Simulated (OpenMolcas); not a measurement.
# Au²⁺ among point charges: CASSCF and CASPT2 levels and susceptibility

Aim: the splitting of the states of Au²⁺ in the field of 5 point charges, its lowest levels with spin-orbit coupling and its magnetic susceptibility.

Program: OpenMolcas 26.06. Level of theory: state-averaged CASSCF and CASPT2, spin-orbit coupling by RASSI with atomic mean-field integrals. These are calculated values, not measurements, unless marked.

### 1 The system

```
Species                           : Au²⁺ (gold, Z = 79, 77 electrons)
Basis                             : ANO-RCC-VTZP [8s7p5d3f1g], 84 functions
Scalar Hamiltonian                : DKH2, point nucleus
Inactive shells                   : 1s 2s 2p 3s 3p 3d 4s 4p 4d 4f 5s 5p
Active space                      : 9 electrons in 5 orbitals (5d)
Some configurations of this space : 5d⁹
Orbitals                          : optimised for each spin and parity, averaged over all roots
```

Outer shells as boxes (Hund's rule):

5d9
```
5d [↑↓][↑↓][↑↓][↑↓][↑ ]
```

The ion sits among 5 point charges of -1 e arranged as a square pyramid (C4v), 2.03 Å from the ion, with the axial distance 2.111 Å.

The work runs as a chain of OpenMolcas steps in one folder; each step below is one input file. Labels, J, g values, rates, χT and fits are worked out afterwards by a script from the matrices that RASSI stores.

### 2 Basis and integrals

Input file a.inp:

```
&GATEWAY
Coord
1

Au 0.0 0.0 0.0
Basis=ANO-RCC-VTZP
Group=NoSym
NoMove
AngMom=0.0 0.0 0.0
AMFI
XField
5 Angstrom 0
2.030000 0.000000 0.000000 -1.000000
0.000000 2.030000 0.000000 -1.000000
-2.030000 0.000000 0.000000 -1.000000
0.000000 -2.030000 0.000000 -1.000000
0.000000 0.000000 2.111200 -1.000000
&SEWARD
```

The program printed:

```text
Basis set label: AU.ANO-RCC...8S7P5D3F1G.

      Electronic valence basis set:
      ------------------
      Associated Effective Charge  79.000000 au
      Associated Actual Charge     79.000000 au
      Nuclear Model: Point charge

      Shell  nPrim  nBasis  Cartesian Spherical Contaminant
         s      24       8        X
         p      21       7        X
         d      15       5                 X
         f      11       3                 X
         g       4       1                 X
                  Relativistic Douglas-Kroll-Hess integrals:
                    - DKH order of Hamiltonian: 2
                    - DKH order of Properties : 0
                  Atomic mean-field integrals
```

### 3 CASSCF: doublets, 5 roots

Input file a.inp:

```
&RASSCF
FileOrb=start.orb
Symmetry=1
Spin=2
nActEl=9 0 0
Inactive=34
Ras2=5
CIRoot=5 5 1
SDav=5
CIMx=300
Iter=120 100
PrWF=0.3
OrbListing=Nothing
MaxOrb=0
>>> COPY $Project.JobIph JOB001
```

start.orb holds the contracted functions of the basis, ordered by shell, or the orbitals of the step before.

The program printed:

```text
Wave function specifications:
      -----------------------------

      Number of closed shell electrons          68
      Number of electrons in active shells       9
      Max number of holes in RAS1 space          0
      Max nr of electrons in RAS3 space          0
      Number of inactive orbitals               34
      Number of active orbitals                  5
      Number of secondary orbitals              45
      Spin quantum number                      0.5
      State symmetry                             1
Orbital specifications:
      -----------------------

      Symmetry species                           1
                                                 a
      Frozen orbitals                            0
      Inactive orbitals                         34
      Active orbitals                            5
      RAS1 orbitals                              0
      RAS2 orbitals                              5
      RAS3 orbitals                              0
      Secondary orbitals                        45
      Deleted orbitals                           0
      Number of basis functions                 84
      Number of CSFs                             5
      Number of root(s) required                 5
      Iter CI   SX   CI       RASSCF       Energy    max ROT     max BLB   max BLB  Level Ln srch  Step   QN
          iter iter root      energy       change     param      element    value   shift minimum  type update
 Nr of preliminary CI iterations:   1
      Total energies have been shifted. Add               -18000.00 au
        1   1   13    0  -995.15430241    0.00E+00   1.09E-01*  39  56 1  3.16E-01*  0.00   0.00    SX    NO
        2   1   14    0  -995.24925198   -9.49E-02*  3.97E-02   34  48 1  1.01E-01*  0.02   0.00    SX    NO
        3   1   13    0  -995.26301229   -1.38E-02*  2.15E-02   39  56 1  6.83E-02*  0.00   0.00    SX    NO
        4   1   13    0  -995.26819734   -5.19E-03* -1.87E-02   30  68 1 -4.62E-02*  0.00   0.00    SX    NO
        5   1   12    0  -995.27057052   -2.37E-03* -7.49E-03   27  65 1  3.49E-02*  0.00   0.59    LS   YES
        6   1   11    0  -995.27295621   -2.39E-03*  9.13E-03   37  40 1 -8.54E-03*  0.00   1.04    QN   YES
        7   1   10    0  -995.27314601   -1.90E-04*  1.01E-02   37  40 1 -5.16E-03*  0.00   2.13    LS   YES
        8   1   10    0  -995.27322013   -7.41E-05*  3.60E-03   37  65 1  3.52E-03*  0.00   1.02    QN   YES
        9   1   10    0  -995.27323870   -1.86E-05* -4.90E-04   37  65 1 -1.21E-03*  0.00   0.80    QN   YES
       10   1    8    0  -995.27324094   -2.23E-06*  1.16E-04   37  45 1 -1.42E-04*  0.00   1.02    QN   YES
       11   1    7    0  -995.27324098   -4.13E-08*  4.04E-05   37  45 1 -3.90E-05   0.00   1.31    QN   YES
       12   1    5    0  -995.27324098   -3.42E-09   3.09E-06   37  45 1 -3.36E-06   0.00   1.03    QN   YES
      Convergence after 12 iterations
       13   1    5    0  -995.27324098   -5.46E-11   3.09E-06   38  43 1  1.23E-06   0.00   1.03    QN   YES
      Natural orbitals and occupation numbers for root  1
      sym 1:   2.000000   2.000000   2.000000   2.000000   1.000000
      Natural orbitals and occupation numbers for root  2
      sym 1:   1.000000   2.000000   2.000000   2.000000   2.000000
      Natural orbitals and occupation numbers for root  3
      sym 1:   2.000000   2.000000   1.000000   2.000000   2.000000
::    RASSCF root number  1 Total energy: -18995.29810937
::    RASSCF root number  2 Total energy: -18995.27658575
::    RASSCF root number  3 Total energy: -18995.26621985
::    RASSCF root number  4 Total energy: -18995.26264497
::    RASSCF root number  5 Total energy: -18995.26264497
```

### 4 RASSI: spin-orbit coupling between the states

Input file a.inp:

```
&RASSI
NrOfJobIphs=1 5
1 2 3 4 5
IphNames
JOB001
EJob
SpinOrbit
DIPRint=1.0
SOCoupling=1000.0
Subsets=2
Property=9
'ANGMOM' 1 'ANGMOM' 2 'ANGMOM' 3 'MLTPL  1' 1 'MLTPL  1' 2 'MLTPL  1' 3
'AMFI' 1 'AMFI' 2 'AMFI' 3
SOProperty=3
'ANGMOM' 1 'ANGMOM' 2 'ANGMOM' 3
```

The program printed:

```text
SPIN-FREE ENERGIES:
  (Shifted by EMIN (a.u.) =     -18995.2981093706)

 SF State       Relative EMIN(au)   Rel lowest level(eV)    D:o, cm**(-1)      L_eff

     1             0.0000000000        0.0000000000              0.0000         2.0
     2             0.0215236186        0.5856874978           4723.8882         2.0
     3             0.0318895205        0.8677580602           6998.9408         2.0
     4             0.0354644024        0.9650355510           7783.5366         2.0
     5             0.0354644024        0.9650355510           7783.5366         2.0
     Dipole printing threshold changed to   1.00000000E+00

++ Dipole transition strengths (spin-free states):
   -----------------------------------------------
     for osc. strength at least  1.00000000E+00

  ( Max oscillator strength is only    3.4805487438795614E-006 )
--
Eigenvalues of complex Hamiltonian:
   -----------------------------------
  (Shifted by EMIN (a.u.) =     -18995.2981093706)

 SO State       Relative EMIN(au)   Rel lowest level(eV)    D:o, cm**(-1)     J-value

     1            -0.0165341248        0.0000000000              0.0000         1.2
     2            -0.0165341248        0.0000000000              0.0000         1.2
     3             0.0071865084        0.6454713132           5206.0772         2.0
     4             0.0071865084        0.6454713132           5206.0772         2.0
     5             0.0102239885        0.7281253576           5872.7271         2.4
     6             0.0102239885        0.7281253576           5872.7271         2.4
     7             0.0546902749        1.9381146510          15631.9489         0.9
     8             0.0546902749        1.9381146510          15631.9489         0.9
     9             0.0687752967        2.3213876203          18723.2538         1.4
    10             0.0687752967        2.3213876203          18723.2538         1.4
Weights of the five most important spin-orbit-free states for each spin-orbit state.

 SO State  Total energy (au)           Spin-free states, spin, and weights
 -------------------------------------------------------------------------------------------------------
    1        -0.016534       1 0.5  0.7464    2 0.5  0.2257    4 0.5  0.0139    5 0.5  0.0139    3 0.5  0.0000
    2        -0.016534       1 0.5  0.7464    2 0.5  0.2257    4 0.5  0.0139    5 0.5  0.0139    3 0.5  0.0000
    3         0.007187       2 0.5  0.3597    4 0.5  0.3041    5 0.5  0.3041    1 0.5  0.0321    3 0.5  0.0000
    4         0.007187       2 0.5  0.3597    4 0.5  0.3041    5 0.5  0.3041    1 0.5  0.0321    3 0.5  0.0000
    5         0.010224       3 0.5  0.6300    5 0.5  0.1850    4 0.5  0.1850    2 0.5  0.0000    1 0.5  0.0000
    6         0.010224       3 0.5  0.6300    5 0.5  0.1850    4 0.5  0.1850    2 0.5  0.0000    1 0.5  0.0000
    7         0.054690       2 0.5  0.4145    1 0.5  0.2214    4 0.5  0.1820    5 0.5  0.1820    3 0.5  0.0000
    8         0.054690       2 0.5  0.4145    1 0.5  0.2214    4 0.5  0.1820    5 0.5  0.1820    3 0.5  0.0000
    9         0.068775       3 0.5  0.3700    5 0.5  0.3150    4 0.5  0.3150    2 0.5  0.0000    1 0.5  0.0000
   10         0.068775       3 0.5  0.3700    5 0.5  0.3150    4 0.5  0.3150    2 0.5  0.0000    1 0.5  0.0000
 -------------------------------------------------------------------------------------------------------
```

These steps: 6.8 s of run time, 1 thread, shared host.

Spin-free states:

```tsv
state	degeneracy	E (cm-1)	free-ion L (%)
doublet	1	0	D (100)
doublet	1	4724	D (100)
doublet	1	6999	D (100)
doublet	2	7784	D (100)
```

With spin-orbit coupling:

```json
{"E (cm-1)": "0.0", "Degeneracy": "2", "2S+1": "2", "g": "1.67 1.67 5.12"}
{"E (cm-1)": "5206", "Degeneracy": "2", "2S+1": "2", "g": "1.58 1.58 2.51"}
{"E (cm-1)": "5873", "Degeneracy": "2", "2S+1": "2", "g": "1.26 3.60 3.60"}
{"E (cm-1)": "15632", "Degeneracy": "2", "2S+1": "2", "g": "0.09 0.09 2.61"}
{"E (cm-1)": "18723", "Degeneracy": "2", "2S+1": "2", "g": "0.74 1.60 1.60"}
```

Principal g values are given for doublets only; a zero marks a field direction without first-order Zeeman splitting.

Powder χT (cm³ K/mol): 0.99 at 2 K, 0.99 at 5 K, 0.99 at 10 K, 1.00 at 20 K, 1.00 at 50 K, 1.01 at 100 K, 1.02 at 150 K, 1.02 at 200 K, 1.03 at 250 K, 1.04 at 300 K.

### 5 CASPT2: IPEA 0.25, imaginary shift 0.1 (closed shells correlated: 4f 5s 5p)

Input file a.inp:

```
>>> COPY JOB001 $Project.JobIph
&CASPT2
Multistate=5 1 2 3 4 5
NoMult
Frozen=23
IPEA=0.25
Imaginary=0.1
MaxIter=60
WThr=0.0 0.3 0.05
PrWF=0.5
NoMix
```

The program printed:

```text
Orbital specifications:
      -----------------------

      Symmetry species                           1
                                                 a
      Frozen orbitals                           23
      Inactive orbitals                         11
      Active orbitals                            5
      Secondary orbitals                        45
      Deleted orbitals                           0
      Number of basis functions                 84
Type of calculation                        SS-CASPT2
      Fock operator                              state-specific
      IPEA shift                                 0.25
      Real shift                                 0.00
      Imaginary shift                            0.10
      The input orbitals will be transformed to quasi-canonical
Reference energy:      -18995.2981093706
      E2 (Non-variational):      -0.6183773716
      Shift correction:          -0.0002178154
      E2 (Variational):          -0.6185951871
      Total energy:          -18995.9167045577
      Residual norm:              0.0000002889
      Reference weight:           0.91088
      Contributions to the CASPT2 correlation energy
      Active & Virtual Only:         -0.2497868448
      One Inactive Excited:          -0.2114256294
      Two Inactive Excited:          -0.1571648974
Reference energy:      -18995.2765857521
      E2 (Non-variational):      -0.6173158815
      Shift correction:          -0.0002172040
      E2 (Variational):          -0.6175330855
      Total energy:          -18995.8941188376
      Residual norm:              0.0000004072
      Reference weight:           0.91124
      Contributions to the CASPT2 correlation energy
      Active & Virtual Only:         -0.2491885048
      One Inactive Excited:          -0.2110850366
      Two Inactive Excited:          -0.1570423401
::    CASPT2 Root  1     Total energy: -18995.91670456
::    CASPT2 Root  2     Total energy: -18995.89411884
::    CASPT2 Root  3     Total energy: -18995.88336124
::    CASPT2 Root  4     Total energy: -18995.88071929
::    CASPT2 Root  5     Total energy: -18995.88071929
```

Time for this run: 5.7 s (1 thread, shared host).

SS-CASPT2: lowest energy less the reference's lowest, -0.6186 hartree; reference weights 0.911 to 0.912.

Spin-free states:

```tsv
state	degeneracy	E (cm-1)	free-ion L (%)
doublet	1	0	D (100)
doublet	1	4957	D (100)
doublet	1	7318	D (100)
doublet	2	7898	D (100)
```

With spin-orbit coupling:

```json
{"E (cm-1)": "0", "Degeneracy": "2", "2S+1": "2", "g": "1.72 1.72 5.06"}
{"E (cm-1)": "5300", "Degeneracy": "2", "2S+1": "2", "g": "1.62 1.62 2.47"}
{"E (cm-1)": "6060", "Degeneracy": "2", "2S+1": "2", "g": "1.25 3.59 3.59"}
{"E (cm-1)": "15720", "Degeneracy": "2", "2S+1": "2", "g": "0.10 0.10 2.59"}
{"E (cm-1)": "18860", "Degeneracy": "2", "2S+1": "2", "g": "0.75 1.59 1.59"}
```

Powder χT (cm³ K/mol): 0.99 at 2 K, 0.99 at 5 K, 0.99 at 10 K, 0.99 at 20 K, 0.99 at 50 K, 1.00 at 100 K, 1.01 at 150 K, 1.01 at 200 K, 1.02 at 250 K, 1.03 at 300 K.

### 6 The methods side by side

A. CASSCF
B. SS-CASPT2, IPEA 0.25, imaginary shift 0.1 (closed shells correlated: 4f 5s 5p)

```tsv
method	ground state	first state of that spin (cm-1)	first gap with spin-orbit (cm-1)	χT at 300 K
A	doublet	doublet 4724	5206.1	1.04
B	doublet	doublet 4957	5305.0	1.03
```

### 7 Results

| quantity | value |
| --- | --- |
| method | SS-CASPT2, IPEA 0.25, imaginary shift 0.1 (closed shells correlated: 4f 5s 5p) |
| spin-free ground state | doublet, 1-fold in its orbital part |
| first state of the same spin within the active space | doublet at 4960 cm⁻¹ |
| lowest level | 2-fold, g = 1.72, 1.72, 5.06 |
| next level | 5305.0 cm⁻¹ |
| χT at 300 K | 1.03 cm³ K/mol |
| effective moment at 300 K | 2.87 μB |

Cost by method:

```tsv
method	time of its own steps	time with the reference
A. CASSCF	6.8 s	6.8 s
B. SS-CASPT2, IPEA 0.25, imaginary shift 0.1, +4f 5s 5p	5.7 s	13 s
```

Times are of one thread on a shared host.

In words: The spin-free ground state (doublet) comes to 100 % from free-ion D terms and keeps the highest spin of the shell. χT at 300 K is 1.03, against 0.38 cm³ K/mol for the spin alone, so orbital moment adds to it. The field of point charges can differ much from that of real complexes. Point charges carry no covalency, so the field is a model and not that of real ligands.

Timing: of two timed runs behind this, the shorter took 5.7 s of wall time and the longer 6.8 s, on one thread (processor not recorded).
